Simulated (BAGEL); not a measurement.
# CH7BNP (SMILES CB(N)P) at HF/3-21G (density fitting with cc-pvqz-jkfit)

Aim: the vertical singlet–triplet gap of CH7BNP at HF/3-21G (density fitting with cc-pvqz-jkfit), from 2 runs. 

Program for the calculation: BAGEL 1.2.2.

2 further runs of the same task are left out: 2 set aside as unsound or not needed.

### Step 1. The molecule

CH7BNP: 11 atoms, total charge 0, spin state singlet. SMILES: `CB(N)P`. The coordinates come from a PBE0-D4/def2-TZVP relaxation. This is one conformer, not always the lowest.

Bond lengths: C1–B2 1.573 Å, B2–N3 1.394 Å, B2–P4 1.937 Å, C1–H5 1.094 Å, C1–H6 1.094 Å, C1–H7 1.095 Å, N3–H8 1.005 Å, N3–H9 1.007 Å, P4–H10 1.420 Å, P4–H11 1.417 Å. Some angles: C1–B2–N3 120.8°, C1–B2–P4 119.5°, N3–B2–P4 119.5°, B2–C1–H5 111.6°, B2–C1–H6 113.3°, B2–C1–H7 110.2°, B2–N3–H8 124.1°, B2–N3–H9 122.3°, B2–P4–H10 98.9°, B2–P4–H11 97.1°.

### Step 2. A single-point energy at HF/3-21G (density fitting with cc-pvqz-jkfit)

Contents of job.json:

```json
{ "bagel" : [

{
  "title" : "molecule",
  "basis" : "3-21g",
  "df_basis" : "cc-pvqz-jkfit",
  "angstrom" : true,
  "geometry" : [
    { "atom" : "C", "xyz" : [      -1.093200,       0.922600,      -0.128000 ] },
    { "atom" : "B", "xyz" : [       0.002900,      -0.179800,       0.111900 ] },
    { "atom" : "N", "xyz" : [       0.427100,      -0.495900,       1.401400 ] },
    { "atom" : "P", "xyz" : [       0.670900,      -1.204900,      -1.389100 ] },
    { "atom" : "H", "xyz" : [      -1.903500,       0.553200,      -0.763700 ] },
    { "atom" : "H", "xyz" : [      -1.537000,       1.299300,       0.798300 ] },
    { "atom" : "H", "xyz" : [      -0.659600,       1.776600,      -0.659200 ] },
    { "atom" : "H", "xyz" : [       1.134100,      -1.179200,       1.611000 ] },
    { "atom" : "H", "xyz" : [       0.043300,      -0.049800,       2.218400 ] },
    { "atom" : "H", "xyz" : [       2.007200,      -1.393300,      -0.948800 ] },
    { "atom" : "H", "xyz" : [       0.973300,      -0.105700,      -2.231400 ] }
  ]
},

{
  "title" : "hf"
},

{
  "title" : "print",
  "file" : "orbitals.molden",
  "orbitals" : true
}

]}
```

Started as:

```
$ BAGEL_NUM_THREADS=1 BAGEL job.json > job.out
```

The program printed:

```text
* using 1 threads per process

  ===============================================================
  ===============================================================

  *** Geometry ***

  { "atom" : "C", "xyz" : [     -2.065849,      1.743461,     -0.241885 ] },
  { "atom" : "B", "xyz" : [      0.005480,     -0.339773,      0.211460 ] },
  { "atom" : "N", "xyz" : [      0.807102,     -0.937115,      2.648262 ] },
  { "atom" : "P", "xyz" : [      1.267817,     -2.276931,     -2.625019 ] },
  { "atom" : "H", "xyz" : [     -3.597094,      1.045396,     -1.443184 ] },
  { "atom" : "H", "xyz" : [     -2.904509,      2.455321,      1.508568 ] },
  { "atom" : "H", "xyz" : [     -1.246463,      3.357287,     -1.245707 ] },
  { "atom" : "H", "xyz" : [      2.143138,     -2.228365,      3.044349 ] },
  { "atom" : "H", "xyz" : [      0.081825,     -0.094108,      4.192168 ] },
  { "atom" : "H", "xyz" : [      3.793058,     -2.632955,     -1.792972 ] },
  { "atom" : "H", "xyz" : [      1.839270,     -0.199744,     -4.216735 ] },

  Number of auxiliary basis functions:      823

  Since a DF basis is specified, we compute 2- and 3-index integrals:
    o Being stored without compression. Storage requirement is 0.019 GB

  Number of basis functions:       54
  Number of electrons      :       40

    * METHOD: MOLECULE                             0.92

  *** RHF ***

  === Nuclear Repulsion ===
   147.8198704586

      * DIIS with orbital gradients will be used.

  === RHF iteration (3-21g) ===
      0       -459.34056063          0.02247336           0.09
      1       -459.43917900          0.00960108           0.09
      2       -459.45749142          0.00173987           0.09
      3       -459.45851979          0.00038824           0.09
      4       -459.45857178          0.00007778           0.09
      5       -459.45857699          0.00001843           0.09
      6       -459.45857726          0.00000542           0.09
      7       -459.45857728          0.00000158           0.09
      8       -459.45857728          0.00000032           0.09
      9       -459.45857728          0.00000013           0.09
     10       -459.45857728          0.00000004           0.09
     11       -459.45857728          0.00000001           0.09
     12       -459.45857728          0.00000000           0.09
    * SCF iteration converged.

    * Permanent dipole moment:
           (   -0.236098,    -0.432706,    -1.035700) a.u.

    * METHOD: HF                                   1.36

    * METHOD: PRINT                                0.01

  ===============================================================
```

Wall time 2.5 s (1 thread of Intel Xeon Platinum 8259CL at 2.50GHz (Skylake/Cascade Lake), shared host); peak memory 0.12 GiB.

### Step 3. The triplet, same level

Contents of calc.json:

```json
{ "bagel" : [

{
  "title" : "molecule",
  "basis" : "3-21g",
  "df_basis" : "cc-pvqz-jkfit",
  "angstrom" : "true",
  "geometry" : [
    { "atom" : "C", "xyz" : [   -1.093200,    0.922600,   -0.128000 ] },
    { "atom" : "B", "xyz" : [    0.002900,   -0.179800,    0.111900 ] },
    { "atom" : "N", "xyz" : [    0.427100,   -0.495900,    1.401400 ] },
    { "atom" : "P", "xyz" : [    0.670900,   -1.204900,   -1.389100 ] },
    { "atom" : "H", "xyz" : [   -1.903500,    0.553200,   -0.763700 ] },
    { "atom" : "H", "xyz" : [   -1.537000,    1.299300,    0.798300 ] },
    { "atom" : "H", "xyz" : [   -0.659600,    1.776600,   -0.659200 ] },
    { "atom" : "H", "xyz" : [    1.134100,   -1.179200,    1.611000 ] },
    { "atom" : "H", "xyz" : [    0.043300,   -0.049800,    2.218400 ] },
    { "atom" : "H", "xyz" : [    2.007200,   -1.393300,   -0.948800 ] },
    { "atom" : "H", "xyz" : [    0.973300,   -0.105700,   -2.231400 ] }
  ]
},
{
  "title" : "uhf",
  "nopen" : 2
},
{
  "title" : "print",
  "file" : "orbitals.molden",
  "orbitals" : "true"
}

]}
```

Started as:

```
$ BAGEL_NUM_THREADS=1 BAGEL calc.json > calc.out
```

The program printed:

```text
* using 1 threads per process

  ===============================================================
  ===============================================================

  *** Geometry ***

  { "atom" : "C", "xyz" : [     -2.065849,      1.743461,     -0.241885 ] },
  { "atom" : "B", "xyz" : [      0.005480,     -0.339773,      0.211460 ] },
  { "atom" : "N", "xyz" : [      0.807102,     -0.937115,      2.648262 ] },
  { "atom" : "P", "xyz" : [      1.267817,     -2.276931,     -2.625019 ] },
  { "atom" : "H", "xyz" : [     -3.597094,      1.045396,     -1.443184 ] },
  { "atom" : "H", "xyz" : [     -2.904509,      2.455321,      1.508568 ] },
  { "atom" : "H", "xyz" : [     -1.246463,      3.357287,     -1.245707 ] },
  { "atom" : "H", "xyz" : [      2.143138,     -2.228365,      3.044349 ] },
  { "atom" : "H", "xyz" : [      0.081825,     -0.094108,      4.192168 ] },
  { "atom" : "H", "xyz" : [      3.793058,     -2.632955,     -1.792972 ] },
  { "atom" : "H", "xyz" : [      1.839270,     -0.199744,     -4.216735 ] },

  Number of auxiliary basis functions:      823

  Since a DF basis is specified, we compute 2- and 3-index integrals:
    o Being stored without compression. Storage requirement is 0.019 GB

  Number of basis functions:       54
  Number of electrons      :       40

    * METHOD: MOLECULE                             0.85

  *** Open-shell HF ***

  === Nuclear Repulsion ===
   147.8198704586

      * DIIS with orbital gradients will be used.

  === UHF iteration (3-21g) ===
      0       -459.07027341          0.04931680           0.17
      1       -459.19308035          0.02359704           0.17
      2       -459.22169310          0.01384360           0.17
      3       -459.23244566          0.00173516           0.17
      4       -459.23418412          0.00082505           0.17
      5       -459.23471894          0.00052395           0.19
      6       -459.23529569          0.00027395           0.17
      7       -459.23553011          0.00019672           0.17
      8       -459.23565949          0.00012467           0.17
      9       -459.23572731          0.00009565           0.17
[... 18 lines of this table left out ...]
     28       -459.23576546          0.00000003           0.17
     29       -459.23576546          0.00000002           0.17
     30       -459.23576546          0.00000001           0.17
     31       -459.23576546          0.00000001           0.17
    * SCF iteration converged.

    * S^2 (UHF) is 2.0064

    * Permanent dipole moment:
           (   -0.406221,     0.683084,     0.167402) a.u.

    * METHOD: UHF                                  5.79

    * METHOD: PRINT                                0.01

  ===============================================================
```

Run time: 7.2 s. Hardware: 1 thread of Intel Xeon Platinum 8259CL at 2.50GHz (Skylake/Cascade Lake), shared host; peak memory 0.12 GiB.

### Step 4. Results

Level: HF/3-21G (density fitting with cc-pvqz-jkfit).

```
                                        quantity          value
                           singlet: total energy  -459.45858 Eh
                          singlet: dipole moment         2.92 D
                            singlet: HOMO energy       -9.35 eV
                            singlet: LUMO energy        4.65 eV
                          singlet: HOMO–LUMO gap       14.01 eV
                           triplet: total energy  -459.23577 Eh
                          triplet: dipole moment         2.06 D
                                   triplet: ⟨S²⟩          2.006
vertical energy of the triplet above the singlet       6.063 eV
```

**Reading.** At this shape the triplet lies 6.06 eV (585 kJ/mol) above the singlet.
